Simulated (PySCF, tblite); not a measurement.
# C8H11F: geometry, infrared bands and NMR shifts

What infrared bands and NMR shifts should C8H11F (`CC1=C[C@@H]2C[C@@H](CF)[C@H]12`) show?

Computed with tblite 0.8.0 and PySCF 2.14.0, with density-fitted response routines of our own, on a single molecule in the gas phase. Atoms count from 0, in the outputs and in this text.

**1. The starting structure**

20 atoms, charge 0, multiplicity 1; geometry from: force field or distance geometry start.

Bonds of the start (Å): C0–C1 1.52, C1–C2 1.33, C2–C3 1.50, C3–C4 1.52, C4–C5 1.52, C5–C6 1.50, C6–F7 1.37, C5–C8 1.49, C8–C1 1.46, C8–C3 1.49, C0–H9 1.10, C0–H10 1.12, C0–H11 1.09, C2–H12 1.08, C3–H13 1.07, C4–H14 1.10, C4–H15 1.11, C5–H16 1.13, C6–H17 1.12, C6–H18 1.12, C8–H19 1.10.

**2. Geometry optimisation with GFN2-xTB**

The job: settings as JSON, then the geometry in Å.

```
{"job": {"kind": "relax", "xc": "GFN2-xTB", "basis": "xTB"}, "charge": 0, "multiplicity": 1}
C      2.515100    -1.010500    -0.444400
C      1.424700     0.037400    -0.279700
C      1.445600     1.243300     0.278400
C     -0.005100     1.437500    -0.042000
C     -0.963400     0.902600     1.016700
C     -0.974900    -0.462200     0.350700
C     -2.324500    -0.887500    -0.143900
F     -2.751900     0.035300    -1.067800
C      0.005900     0.070900    -0.637400
H      3.016600    -0.743500    -1.384700
H      2.015300    -2.015700    -0.494100
H      3.176200    -0.947100     0.420200
H      2.175100     1.872900     0.766000
H     -0.290500     2.290800    -0.622500
H     -0.592100     0.911100     2.048300
H     -1.948900     1.408900     0.932200
H     -0.454100    -1.242400     0.983100
H     -2.174800    -1.872400    -0.659700
H     -3.066700    -1.005800     0.684000
H     -0.232600    -0.013000    -1.706400
```

Run with:

```sh
$ OMP_NUM_THREADS=1 python probes_run.py task.json out
```

The driver reads the jobs from task.json and runs them one after another.

Standard output:

```text
step      E/eV     max force
  0    -745.41018    3.389
  1    -745.69615    1.317
  2    -745.76553    0.655
  3    -745.82087    0.609
  4    -745.84918    0.405
  5    -745.87288    0.281
  6    -745.88508    0.245
  7    -745.89475    0.222
  8    -745.90139    0.169
  9    -745.90475    0.101
 10    -745.90651    0.087
 11    -745.90777    0.070
 12    -745.90863    0.059
 13    -745.90912    0.045
 14    -745.90947    0.050
 15    -745.90986    0.060
 16    -745.91028    0.052
 17    -745.91066    0.046
 18    -745.91098    0.047
 19    -745.91134    0.049
 20    -745.91180    0.050
 21    -745.91237    0.059
 22    -745.91293    0.049
 23    -745.91343    0.061
 24    -745.91389    0.067
 25    -745.91438    0.054
 26    -745.91489    0.050
 27    -745.91541    0.046
 28    -745.91589    0.060
 29    -745.91633    0.063
 30    -745.91676    0.053
 31    -745.91723    0.049
 32    -745.91776    0.060
 33    -745.91839    0.064
 34    -745.91914    0.071
 35    -745.92000    0.068
 36    -745.92082    0.059
 37    -745.92149    0.055
 38    -745.92198    0.049
 39    -745.92238    0.041
 40    -745.92272    0.037
 41    -745.92298    0.032
 42    -745.92316    0.030
 43    -745.92331    0.028
 44    -745.92346    0.025
 45    -745.92359    0.029
 46    -745.92368    0.034
 47    -745.92377    0.030
 48    -745.92386    0.027
 49    -745.92403    0.035
 50    -745.92419    0.035
 51    -745.92447    0.039
 52    -745.92478    0.041
 53    -745.92513    0.039
 54    -745.92543    0.042
 55    -745.92571    0.040
 56    -745.92601    0.034
 57    -745.92636    0.035
 58    -745.92667    0.036
 59    -745.92684    0.034
 60    -745.92689    0.049
 61    -745.92705    0.027
 62    -745.92718    0.022
 63    -745.92734    0.024
 64    -745.92749    0.025
 65    -745.92764    0.031
 66    -745.92782    0.033
 67    -745.92806    0.031
 68    -745.92837    0.036
 69    -745.92870    0.043
 70    -745.92901    0.046
 71    -745.92928    0.036
 72    -745.92952    0.037
 73    -745.92972    0.030
 74    -745.92988    0.046
 75    -745.93003    0.021
 76    -745.93017    0.017
 77    -745.93023    0.019
 78    -745.93031    0.021
 79    -745.93039    0.023
 80    -745.93048    0.021
 81    -745.93055    0.019
 82    -745.93060    0.021
 83    -745.93064    0.018
 84    -745.93067    0.014
 85    -745.93071    0.014
 86    -745.93074    0.011
 87    -745.93076    0.008
```

Step by step: (not every step is listed)

| step | energy from step 0 (eV) | largest force (eV/Å) |
| --- | --- | --- |
| 0 | 0.0000 | 3.3893 |
| 1 | -0.2860 | 1.3170 |
| 2 | -0.3554 | 0.6552 |
| 3 | -0.4107 | 0.6087 |
| 4 | -0.4390 | 0.4053 |
| 5 | -0.4627 | 0.2809 |
| 6 | -0.4749 | 0.2446 |
| 7 | -0.4846 | 0.2225 |
| 8 | -0.4912 | 0.1693 |
| 15 | -0.4997 | 0.0602 |
| 22 | -0.5027 | 0.0494 |
| 29 | -0.5062 | 0.0626 |
| 36 | -0.5106 | 0.0588 |
| 43 | -0.5131 | 0.0282 |
| 50 | -0.5140 | 0.0352 |
| 57 | -0.5162 | 0.0349 |
| 64 | -0.5173 | 0.0248 |
| 71 | -0.5191 | 0.0359 |
| 78 | -0.5201 | 0.0207 |
| 82 | -0.5204 | 0.0209 |
| 83 | -0.5205 | 0.0184 |
| 84 | -0.5205 | 0.0145 |
| 85 | -0.5205 | 0.0142 |
| 86 | -0.5206 | 0.0112 |
| 87 | -0.5206 | 0.0084 |

Distances of close pairs at the start and the end, largest changes first:

| bond | before (Å) | after (Å) | change (Å) |
| --- | --- | --- | --- |
| C5–C8 | 1.491 | 1.551 | +0.060 |
| C3–C8 | 1.491 | 1.550 | +0.060 |
| C1–C8 | 1.464 | 1.507 | +0.044 |
| C5–H16 | 1.131 | 1.092 | -0.039 |
| C0–C1 | 1.521 | 1.482 | -0.039 |
| C0–H10 | 1.124 | 1.090 | -0.033 |
| C6–H17 | 1.122 | 1.096 | -0.026 |
| C4–H15 | 1.111 | 1.088 | -0.024 |

The end geometry stands in the next job.

**3. Vibrational analysis with GFN2-xTB**

The job: settings as JSON, then the geometry in Å.

```
{"job": {"kind": "ir", "xc": "GFN2-xTB", "basis": "xTB"}, "charge": 0, "multiplicity": 1}
C      2.479305    -1.022609    -0.454071
C      1.480856     0.057684    -0.272065
C      1.444596     1.241872     0.344114
C      0.007002     1.509713    -0.004074
C     -1.006960     0.959689     1.022365
C     -0.942212    -0.426291     0.357517
C     -2.258460    -0.941616    -0.197447
F     -2.852138    -0.015372    -1.020512
C      0.039293     0.128295    -0.707135
H      2.686738    -1.169601    -1.514304
H      2.094623    -1.963715    -0.060083
H      3.407595    -0.777607     0.056455
H      2.148798     1.803487     0.931040
H     -0.247838     2.434549    -0.510777
H     -0.683731     1.001011     2.060232
H     -1.986633     1.422380     0.927210
H     -0.511155    -1.211697     0.982265
H     -2.106534    -1.842750    -0.802380
H     -2.974025    -1.148037     0.606588
H     -0.224268    -0.028707    -1.747975
```

Standard output:

```text
mode    cm-1     km/mol
  1      78.8      2.44
  2      90.1      3.12
  3     110.7      0.19
  4     158.1      0.58
  5     205.6      4.22
  6     269.3      2.33
  7     328.6      0.16
  8     386.5      1.35
  9     482.8      3.44
 10     588.4      4.06
 11     640.2      0.32
 12     766.2      1.85
 13     801.6     13.62
 14     855.1      3.02
 15     910.4      2.63
 16     922.3      1.33
 17     933.3      7.67
 18     971.7     16.79
 19     987.1     10.46
 20    1009.3      6.17
 21    1016.8     19.38
 22    1031.2     13.72
 23    1046.8      2.19
 24    1069.7      6.07
 25    1116.1     15.92
 26    1125.6      2.56
 27    1138.6      3.13
 28    1152.0      1.64
 29    1165.7     10.98
 30    1182.1      1.84
 31    1201.6      6.17
 32    1234.3      2.66
 33    1247.5      2.55
 34    1269.3      2.63
 35    1285.8     21.73
 36    1309.3      0.60
 37    1330.8     11.01
 38    1394.3      6.24
 39    1444.0      0.34
 40    1462.0      0.89
 41    1470.4      4.99
 42    1477.2      6.53
 43    1712.1     21.66
 44    2930.6     36.18
 45    2938.0     30.13
 46    2958.2     42.93
 47    2991.8     24.46
 48    3006.5     22.72
 49    3009.9     33.35
 50    3013.9     18.17
 51    3020.4     56.53
 52    3025.3     71.78
 53    3040.0     30.89
 54    3115.5     60.06
```

Which atoms move in the most intense modes:

| cm⁻¹ | km/mol | atoms |
| --- | --- | --- |
| 2931 | 36.2 | H18 54 %, H17 37 % |
| 2938 | 30.1 | H17 55 %, H18 39 % |
| 2958 | 42.9 | H16 89 % |
| 3010 | 33.4 | H14 57 %, H13 20 %, H15 12 % |
| 3020 | 56.5 | H19 44 %, H15 40 % |
| 3025 | 71.8 | H13 40 %, H15 36 %, H19 17 % |
| 3040 | 30.9 | H11 93 % |
| 3116 | 60.1 | H12 92 % |

**4. Shielding tensors: PBE0/pcSseg-1**

Same as in step 3 but for these lines:

```diff
@@ -1,2 +1,2 @@
-{"job": {"kind": "ir", "xc": "GFN2-xTB", "basis": "xTB"}, "charge": 0, "multiplicity": 1}
+{"job": {"kind": "nmr", "xc": "PBE0", "basis": "pcSseg-1"}, "charge": 0, "multiplicity": 1}
 C      2.479305    -1.022609    -0.454071
```

Method: GIAO PBE0/pcSseg-1 NMR shielding, non-relativistic, gas phase.

Standard output:

```text
coarse grid: 16600 points
cycle   1  E = -410.5874351586  dE =  1.384e+00  |g| = 5.563e-01  |ddm| = 4.070e+00
cycle   2  E = -410.5599934550  dE =  2.744e-02  |g| = 7.140e-01  |ddm| = 1.116e+00
cycle   3  E = -410.6533616716  dE = -9.337e-02  |g| = 6.879e-02  |ddm| = 6.299e-01
cycle   4  E = -410.6540756860  dE = -7.140e-04  |g| = 3.068e-02  |ddm| = 6.831e-02
cycle   5  E = -410.6542730328  dE = -1.973e-04  |g| = 8.547e-03  |ddm| = 3.291e-02
cycle   6  E = -410.6542858958  dE = -1.286e-05  |g| = 4.282e-03  |ddm| = 1.166e-02
cycle   7  E = -410.6542902582  dE = -4.362e-06  |g| = 5.931e-04  |ddm| = 4.282e-03
final grid: 160360 points
cycle   8  E = -410.7165044592  dE = -5.442e-05  |g| = 9.991e-03  |ddm| = 4.813e-02
cycle   9  E = -410.7164915772  dE =  1.288e-05  |g| = 1.289e-02  |ddm| = 2.168e-02
cycle  10  E = -410.7165288770  dE = -3.730e-05  |g| = 1.183e-03  |ddm| = 1.195e-02
cycle  11  E = -410.7165291405  dE = -2.635e-07  |g| = 2.256e-04  |ddm| = 1.197e-03
cycle  12  E = -410.7165291487  dE = -8.140e-09  |g| = 7.450e-05  |ddm| = 2.345e-04
cycle  13  E = -410.7165291497  dE = -1.018e-09  |g| = 3.288e-05  |ddm| = 9.963e-05
cycle  14  E = -410.7165291499  dE = -2.510e-10  |g| = 8.220e-06  |ddm| = 3.579e-05
converged SCF energy = -410.7165291499

GIAO shielding tensors (ppm)
atom      isotropic    diamagn.    paramagn.     s11        s22        s33       span
  0 C      169.345     245.663     -76.317    156.811    163.338    187.887     31.076
  1 C       25.974     260.397    -234.423    -81.754     15.170    144.507    226.261
  2 C       44.846     251.583    -206.737    -51.163     41.613    144.089    195.251
  3 C      150.363     252.112    -101.749    132.786    147.149    171.155     38.370
  4 C      160.732     249.029     -88.297    150.601    154.501    177.096     26.495
  5 C      148.901     248.548     -99.647    132.797    152.022    161.885     29.088
  6 C       99.114     239.406    -140.292     65.526     88.000    143.815     78.289
  7 F      432.632     475.613     -42.981    403.070    433.221    461.606     58.536
  8 C      139.530     246.460    -106.930    123.768    141.185    153.637     29.869
  9 H       29.799      27.833       1.966     25.553     27.919     35.926     10.373
 10 H       29.847      29.373       0.474     25.631     29.163     34.745      9.114
 11 H       29.739      27.423       2.317     25.821     28.018     35.378      9.558
 12 H       25.350      33.827      -8.477     24.330     24.986     26.733      2.403
 13 H       28.858      32.171      -3.313     25.059     27.526     33.989      8.930
 14 H       30.007      30.356      -0.349     26.334     27.173     36.514     10.180
 15 H       29.332      31.051      -1.719     25.935     28.170     33.893      7.958
 16 H       30.073      32.052      -1.980     26.561     29.171     34.486      7.925
 17 H       26.971      28.540      -1.568     22.088     27.369     31.458      9.370
 18 H       26.881      27.708      -0.827     22.144     26.887     31.612      9.467
 19 H       28.630      32.981      -4.351     25.278     28.757     31.853      6.575
```

Run time: 87 s. Hardware: 1 thread of Arm Neoverse N1, shared host; peak memory 0.94 GiB.

The references, computed at this level on geometries of the same kind, shield at (ppm): 1H TMS 31.72, 13C TMS 186.9, 19F CFCl3 170.9. Their shielding less the atom's gives the shift. The references are single molecules in the gas phase, so shifts against H2O, NH3, PH3, H3PO4 or CFCl3 are not on the usual liquid scales and can be off by tens of ppm. Atoms listed in one row are averaged.

| atoms | environment | σ (ppm) | δ (ppm) | δ scaled to CDCl3 |
| --- | --- | --- | --- | --- |
| C1 | fully substituted alkene carbon | 26.0 | 161.0 | 155.2 |
| C2 | alkene CH | 44.8 | 142.1 | 136.8 |
| C6 | sp3 CH2 bonded to F | 99.1 | 87.8 | 83.8 |
| C8 | allylic sp3 CH | 139.5 | 47.4 | 44.3 |
| C5 | sp3 CH in a ring | 148.9 | 38.0 | 35.2 |
| C3 | allylic sp3 CH | 150.4 | 36.6 | 33.8 |
| C4 | sp3 CH2 in a ring | 160.7 | 26.2 | 23.6 |
| C0 | allylic methyl carbon | 169.3 | 17.6 | 15.2 |
| H12 | hydrogen on an alkene CH | 25.35 | 6.37 | 6.11 |
| H18 | hydrogen on an sp3 CH2 bonded to F | 26.88 | 4.84 | 4.66 |
| H17 | hydrogen on an sp3 CH2 bonded to F | 26.97 | 4.75 | 4.58 |
| H19 | hydrogen on an allylic sp3 CH | 28.63 | 3.09 | 3.02 |
| H13 | hydrogen on an allylic sp3 CH | 28.86 | 2.86 | 2.80 |
| H15 | hydrogen on an sp3 CH2 in a ring | 29.33 | 2.38 | 2.35 |
| H9, H10, H11 | hydrogen on an allylic methyl carbon | 29.80 | 1.92 | 1.92 |
| H14 | hydrogen on an sp3 CH2 in a ring | 30.01 | 1.71 | 1.72 |
| H16 | hydrogen on an sp3 CH in a ring | 30.07 | 1.64 | 1.66 |
| F7 | fluorine on an sp3 carbon | 432.6 | -261.7 | – |

The scaled column applies a straight-line fit of computed shieldings to shifts measured in CDCl3, and one for carbons that bear F (root-mean-square error 0.16 ppm for H, 1.9 ppm for C).

Charges from the same density, by scheme (e):

| atoms | Mulliken | IAO | Hirshfeld | ESP fit |
| --- | --- | --- | --- | --- |
| C0 | -0.14 | -0.44 | -0.12 | -0.55 |
| C1 | -0.15 | 0.01 | 0.01 | 0.33 |
| C2 | -0.07 | -0.19 | -0.06 | -0.50 |
| C3 | -0.19 | -0.11 | -0.03 | 0.22 |
| C4 | -0.05 | -0.28 | -0.08 | -0.36 |
| C5 | -0.33 | -0.13 | -0.04 | 0.27 |
| C6 | 0.25 | 0.04 | 0.02 | -0.11 |
| F7 | -0.34 | -0.33 | -0.11 | -0.20 |
| C8 | -0.16 | -0.13 | -0.04 | -0.36 |

Mayer bond orders: C0–C1 1.08, C1–C2 1.75, C2–C3 1.02, C3–C4 1.00, C4–C5 1.00, C5–C6 1.03, C6–F7 0.88, C5–C8 0.92, C8–C1 1.00, C8–C3 0.97.

Ring of atoms C1, C2, C3, C8: NICS(0) -0.1, NICS(1) -2.3, NICS(1)zz -0.4 ppm (means of both faces).

Ring of atoms C3, C4, C5, C8: NICS(0) -2.9, NICS(1) -0.9, NICS(1)zz 0.2 ppm (means of both faces).

Orbitals, density, ELF and potential are computed afterwards from the orbital file.

Frontier orbitals at PBE0/pcSseg-1, with the share of their density that lies nearest to each atom:

| orbital | energy (eV) | lies on |
| --- | --- | --- |
| HOMO | -6.84 | C1, C2 about 32 % each |
| LUMO | 0.56 | C1, C2 about 30 % each; H12 9 % |

ELF in a plane through or near 6 of the atoms.

Ten even steps from ' ' (0.00) to '@' (1.00):
```
                                                        
                                                        
                                                        
                                ..**##++..              
                ..::..          **@@@@@@++              
              ::==**==          ++@@@@@@++              
          ..--++####==          ..##%%##++--..          
        ..--++--::**--    ..::--==##..--##==..          
      ..##%%%%--==##**----==******@@==::**--            
      ::@@@@@@####%%--++##++%%++::**++::..              
        **@@%%::====..====::--++**++..                  
                ::##@@##--::--++++++##**..              
                --++....##++##%%--##@@@@@@..            
              ==%%@@--::%%**##%%**%%@@@@@@--            
            ..@@@@@@@@++--------::==%%@@%%              
              @@@@@@%%::            ::--..              
              ::****::                                  
                                                        
                                                        
                                                        
```
The map spans 12.0 Å across and 9.5 Å up, centred on the molecule. Atoms in the plane (x, y in Å): C0 (-2.6, 0.9), C1 (-1.5, -0.1), C2 (-1.4, -1.4), C6 (2.2, 1.1), H12 (-2.0, -2.2), H15 (2.1, -1.5).

On the surface of density 0.002 e/bohr³ the electrostatic potential runs from -1.10 V near F7 to 0.80 V near H17.

**5. Outcome**

```
                                                              quantity                                                     value
                             strongest single infrared mode (GFN2-xTB)                                      3025 cm⁻¹, 72 km/mol
                                          zero-point energy (GFN2-xTB)                                            105.0 kcal/mol
                                13C shifts against TMS (PBE0/pcSseg-1)      161.0, 142.1, 87.8, 47.4, 38.0, 36.6, 26.2, 17.6 ppm
1H shifts against TMS (PBE0/pcSseg-1, means over atoms taken as alike)  6.37, 4.84, 4.75, 3.09, 2.86, 2.38, 1.92, 1.71, 1.64 ppm
                              19F shifts against CFCl3 (PBE0/pcSseg-1)                                                -261.7 ppm
                                 surface potential, least and greatest                                        -1.10 V and 0.80 V
```

Relaxing lowered the energy by 0.521 eV in 87 steps; the close pair that moved most is C5–C8, from 1.491 to 1.551 Å. All 54 modes are real, so the xTB geometry is a minimum. The strongest single mode, at 3025 cm⁻¹, moves mainly H13 and H15. Unscaled tight-binding wavenumbers are off by several per cent, some by more. Its intensities can rank the bands wrongly. H12 (hydrogen on an alkene CH) lies farthest downfield among hydrogen, at 6.37 ppm; olefinic region. At PBE0/pcSseg-1: The widest tensor belongs to C1: span 226 ppm, with a paramagnetic part of -234 ppm.
